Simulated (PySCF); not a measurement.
# One shape, several levels: triplet C2H7In

Wanted: a comparison of 4 runs (UHF/STO-3G, U-wB97M-V/def2-SVP, UB3LYP/def2-SVP, UTPSS/def2-SVP) of triplet C2H7In. Input form: a Python script.

The calculation is run with PySCF 2.14.0.

5 further runs of the same task are left out: 5 set aside as unsound or not needed.

### Step 1. The system as given

C2H7In has 10 atoms, charge 0, and is taken as a triplet. As SMILES of the parent species, `C[CH2][InH2]`. The shape is that of a PBE0-D4/def2-TZVP optimisation. That shape belongs to the parent species and isn't relaxed for this state.

Bond lengths: C1–C2 1.522 Å, C2–In3 2.165 Å, C1–H4 1.096 Å, C1–H5 1.093 Å, C1–H6 1.093 Å, C2–H7 1.095 Å, C2–H8 1.095 Å, In3–H9 1.732 Å, In3–H10 1.734 Å. Some angles: C1–C2–In3 115.5°, C1–C2–H7 111.0°, C1–C2–H8 111.0°, In3–C2–H7 106.7°, In3–C2–H8 106.7°, C2–C1–H4 111.8°, C2–C1–H5 111.9°, C2–C1–H6 111.9°, C2–In3–H9 120.8°, C2–In3–H10 119.9°.

### Step 2. The energy at UHF/STO-3G (run 1)

run.py

```python
from pyscf import gto, scf

mol = gto.M(
    atom=[
    ('C', (-0.977700, 0.382700, -0.894700)),
    ('C', (-0.314700, -0.630300, 0.028300)),
    ('In', (1.454400, 0.070200, 1.061700)),
    ('H', (-1.865300, -0.032500, -1.384600)),
    ('H', (-0.300700, 0.717200, -1.685200)),
    ('H', (-1.297100, 1.277800, -0.354200)),
    ('H', (-0.022600, -1.530900, -0.522300)),
    ('H', (-1.013000, -0.976000, 0.797900)),
    ('H', (2.318500, -0.968100, 2.146100)),
    ('H', (2.018200, 1.690000, 0.807000)),
],
    spin=2,
    max_memory=1860,
    basis='sto-3g',
    verbose=3,
)

myscf = scf.UHF(mol)
myscf.conv_tol = 1e-10
myscf.kernel()
if not myscf.converged:
    myscf = myscf.newton().run(myscf.mo_coeff, myscf.mo_occ)

energy = myscf.e_tot
print('E = %.10f Eh' % energy)
```

Command:

```console
OMP_NUM_THREADS=1 python run.py
```

Output:

```text
WARN: HOMO -0.229230575932583 >= LUMO -0.46361900109932

WARN: HOMO 0.0343085814434515 >= LUMO -0.0127346489707066

converged SCF energy = -5761.54838578483  <S^2> = 2.025241  2S+1 = 3.0167804
E = -5761.5483857848 Eh
```

Run time: 0.73 s. Hardware: 1 thread of Intel Xeon 6975P-C (Granite Rapids), shared host; peak memory 0.12 GiB.

### Step 3. The energy at U-wB97M-V/def2-SVP (core potential) (run 2)

run.py

```python
from pyscf import gto, dft

molecule = gto.M(
    atom='''
C     -0.977700     0.382700    -0.894700
C     -0.314700    -0.630300     0.028300
In     1.454400     0.070200     1.061700
H     -1.865300    -0.032500    -1.384600
H     -0.300700     0.717200    -1.685200
H     -1.297100     1.277800    -0.354200
H     -0.022600    -1.530900    -0.522300
H     -1.013000    -0.976000     0.797900
H      2.318500    -0.968100     2.146100
H      2.018200     1.690000     0.807000
''',
    max_memory=1860,
    verbose=4,
    spin=2,
    basis='def2-svp',
    ecp={'In': 'def2-svp'},
    charge=0,
)

calc0 = dft.UKS(molecule)
calc0.xc = 'wb97m-v'
calc0.nlcgrids.level = 1
calc0.conv_tol = 1e-10
calc0.grids.level = 5
calc0.kernel()
if not calc0.converged:
    calc0 = calc0.newton().run(calc0.mo_coeff, calc0.mo_occ)

e_tot = calc0.e_tot
print('E(%s) = %.9f' % ('WB97M-V', e_tot))
```

Command:

```console
OMP_NUM_THREADS=1 python run.py
```

Output:

```text
PySCF version 2.14.0

[... 69 lines left out ...]
WARN: HOMO -0.510283104532411 >= LUMO -0.621047825095052
[... 5 lines left out ...]
WARN: HOMO -0.0190015529184144 >= LUMO -0.097582372031269
[... 5 lines left out ...]
WARN: HOMO -0.0841285849166038 >= LUMO -0.196401019987757
[... 5 lines left out ...]
WARN: HOMO -0.162768029196894 >= LUMO -0.183967504518126
[... 66 lines left out ...]
converged SCF energy = -270.175637695818  <S^2> = 2.004134  2S+1 = 3.0027547
E(WB97M-V) = -270.175637696
```

It took 2.8 min on 1 thread of Intel Xeon 6975P-C (Granite Rapids), shared host; peak memory 0.52 GiB.

### Step 4. The energy at UB3LYP/def2-SVP (core potential) (run 3)

job.py

```python
from pyscf import gto, dft

molecule = gto.M(
    atom=[
    ('C', (-0.977700, 0.382700, -0.894700)),
    ('C', (-0.314700, -0.630300, 0.028300)),
    ('In', (1.454400, 0.070200, 1.061700)),
    ('H', (-1.865300, -0.032500, -1.384600)),
    ('H', (-0.300700, 0.717200, -1.685200)),
    ('H', (-1.297100, 1.277800, -0.354200)),
    ('H', (-0.022600, -1.530900, -0.522300)),
    ('H', (-1.013000, -0.976000, 0.797900)),
    ('H', (2.318500, -0.968100, 2.146100)),
    ('H', (2.018200, 1.690000, 0.807000)),
],
    basis='def2-svp',
    max_memory=1860,
    verbose=3,
    ecp={'In': 'def2-svp'},
    spin=2,
)

myscf = dft.UKS(molecule)
myscf.xc = 'b3lyp'
myscf.grids.level = 5
myscf.conv_tol = 1e-10
myscf.kernel()
if not myscf.converged:
    myscf = myscf.newton().run(myscf.mo_coeff, myscf.mo_occ)

etot = myscf.e_tot
print(f'total energy: {etot:.8f} hartree')
```

Command:

```console
OMP_NUM_THREADS=1 python job.py
```

Output:

```text
WARN: HOMO -0.572745354792481 >= LUMO -0.633625335027989

WARN: HOMO -0.0653858184941587 >= LUMO -0.21126931009826

WARN: HOMO -0.108002158193116 >= LUMO -0.241387493827741

WARN: HOMO -0.112635876751707 >= LUMO -0.231627033803971

WARN: HOMO -0.110268667308896 >= LUMO -0.229899740876949

WARN: HOMO -0.111282518604003 >= LUMO -0.222104758075922

WARN: HOMO -0.111495271938026 >= LUMO -0.221163535092455

WARN: HOMO -0.111490983790523 >= LUMO -0.221053718118718

WARN: HOMO -0.111459441867558 >= LUMO -0.220951673627043

WARN: HOMO -0.111466026717341 >= LUMO -0.220968835583149

WARN: HOMO -0.111475501382555 >= LUMO -0.220976432319164

WARN: HOMO -0.111471903920991 >= LUMO -0.220965905985283

WARN: HOMO -0.111468462097685 >= LUMO -0.220961984050076

WARN: HOMO -0.111487315963741 >= LUMO -0.22097463789831

WARN: HOMO -0.111481221387685 >= LUMO -0.220967595146574

WARN: HOMO -0.111481921475415 >= LUMO -0.220967513381712

WARN: HOMO -0.111482036849102 >= LUMO -0.220967812374978

converged SCF energy = -270.37700111302  <S^2> = 2.0034593  2S+1 = 3.0023053
total energy: -270.37700111 hartree
```

Run time: 33 s. Hardware: 1 thread of Intel Xeon 6975P-C (Granite Rapids), shared host; peak memory 0.47 GiB.

### Step 5. The energy at UTPSS/def2-SVP (core potential) (run 4)

job.py

```python
from pyscf import gto, dft

mol = gto.M(
    atom='''
C   -0.977700   0.382700  -0.894700
C   -0.314700  -0.630300   0.028300
In   1.454400   0.070200   1.061700
H   -1.865300  -0.032500  -1.384600
H   -0.300700   0.717200  -1.685200
H   -1.297100   1.277800  -0.354200
H   -0.022600  -1.530900  -0.522300
H   -1.013000  -0.976000   0.797900
H    2.318500  -0.968100   2.146100
H    2.018200   1.690000   0.807000
''',
    max_memory=1860,
    ecp={'In': 'def2-svp'},
    basis='def2-svp',
    spin=2,
    charge=0,
    verbose=4,
)

mf = dft.UKS(mol, xc='tpss')
mf.conv_tol = 1e-10
mf.grids.level = 5
mf.kernel()
if not mf.converged:
    mf = mf.newton().run(mf.mo_coeff, mf.mo_occ)

e_final = mf.e_tot
print('Final energy', e_final)
```

Command:

```console
OMP_NUM_THREADS=1 python job.py
```

Output:

```text
PySCF version 2.14.0

[... 60 lines left out ...]
[... the frontier-level lines of each cycle are left out ...]
[... 15 lines left out ...]
[... 11 lines left out ...]
[... 11 lines left out ...]
[... 11 lines left out ...]
[... 11 lines left out ...]
[... 11 lines left out ...]
[... 11 lines left out ...]
[... 5 lines left out ...]

cycle= 17 E= -270.253221741659  delta_E= -8.34e-08  |g|= 9.67e-05  |ddm|= 0.000548


cycle= 18 E= -270.253221754405  delta_E= -1.27e-08  |g|= 1.78e-05  |ddm|= 0.000212


cycle= 19 E= -270.253221754817  delta_E= -4.12e-10  |g|= 3.93e-06  |ddm|= 5.97e-05


cycle= 20 E= -270.253221754839  delta_E= -2.2e-11  |g|= 1.06e-06  |ddm|= 1.51e-05


Extra cycle  E= -270.253221754822  delta_E= 1.7e-11  |g|= 3.53e-06  |ddm|= 1.38e-05
converged SCF energy = -270.253221754822  <S^2> = 2.0035353  2S+1 = 3.0023559
Final energy -270.2532217548216
```

It took 77 s on 1 thread of Intel Xeon 6975P-C (Granite Rapids), shared host; peak memory 0.53 GiB.

### Step 6. All runs side by side

| run | level | core potential | integration grid | energy (Eh) | dipole moment (D) | HOMO energy (eV) | ⟨S²⟩ | wall time |
| --- | --- | --- | --- | --- | --- | --- | --- | --- |
| 1 | UHF/STO-3G | – | – | -5761.548386 | 4.88 | -1.53 | 2.025 | 0.73 s |
| 2 | U-wB97M-V/def2-SVP (core potential) | def2-svp | 5 | -270.175638 | 4.85 | -4.94 | 2.004 | 2.8 min |
| 3 | UB3LYP/def2-SVP (core potential) | def2-svp | 5 | -270.377001 | 4.59 | -3.03 | 2.003 | 33 s |
| 4 | UTPSS/def2-SVP (core potential) | def2-svp | 5 | -270.253222 | 4.52 | -2.58 | 2.004 | 77 s |

### Step 7. Summary of results

```
                                 quantity          value
                      run 4: total energy  -270.25322 Eh
                     run 4: dipole moment         4.52 D
run 4: HOMO energy (highest over α and β)       -2.58 eV
                              run 4: ⟨S²⟩          2.004
```

**Reading.** The dipole moment (its size) runs from 4.52 D (UTPSS/def2-SVP) to 4.88 D (UHF/STO-3G). The two ends differ in method and basis and core potential. Totals of different functionals can't be ranked against each other. Some runs of one species differ in core potentials or relativity; totals across that change don't compare. In run 1 the basis is minimal, so the values are rough. In run 1 relativity is left out where basis or elements ask for it. All runs together took 4.6 min, the longest 2.8 min.
